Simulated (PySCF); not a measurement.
# C2DyN2 (Dy(CN)2): the cost of one run

The runs use PySCF 2.14.0; PBE0, Dy lcecp-0-SVP with ECP56, C def2-SVP, N def2-SVP; scalar-relativistic core potentials, no spin–orbit coupling.

1 further run of the same task is left out (for a known fault of the program).

### Step 1. The starting structure

5 atoms, charge 0, spin multiplicity 1.

Bond lengths: Dy1–C2 2.591 Å, Dy1–C4 2.591 Å, C2–N3 1.170 Å, C4–N5 1.170 Å. Angles: C2–Dy1–C4 131.8°, Dy1–C2–N3 180.0°, Dy1–C4–N5 180.0°.

Coordinates:

```xyz
5
charge 0, multiplicity 1
Dy    0.00000    0.00000    0.00000
C     2.36510    0.00000    1.05840
N     3.43300    0.00000    1.53640
C    -2.36510    0.00000    1.05840
N    -3.43300    0.00000    1.53640
```

Formal oxidation states: Dy +2. Each metal's 10 4f electrons lie in its core potential, so multiplicities, spins and levels count the valence alone.

### Step 2. SCF at the start, singlet

run.py (the lines that set the calculation)

```python
mol = gto.M(atom='''
Dy     0.00000     0.00000     0.00000
C      2.36510     0.00000     1.05840
N      3.43300     0.00000     1.53640
C     -2.36510     0.00000     1.05840
N     -3.43300     0.00000     1.53640''',
    basis={'Dy': 'lcecp-0-SVP', 'C': 'def2-SVP', 'N': 'def2-SVP'},
    ecp={'Dy': 'lcecp-0-SVP'},
    charge=0, spin=0)
mf = dft.RKS(mol, xc='PBE0')
mf.grids.atom_grid = (50, 194)  # f atoms: unpruned, at least (60, 302)
mf = mf.density_fit()  # fitting sets: Dy AutoAux, C def2-universal-JKFIT, N def2-universal-JKFIT
mf.conv_tol = 1e-08; mf.max_cycle = 55
mf.kernel(dm0)  # dm0: free metal ions and neutral atoms
```

Launch:

```
OMP_NUM_THREADS=2 python run.py
```

**Question.** How long does this run take on 2 threads of Arm Neoverse V2, shared host, and how much memory does it need?

About 2.1 s, with a peak of 0.43 GiB.
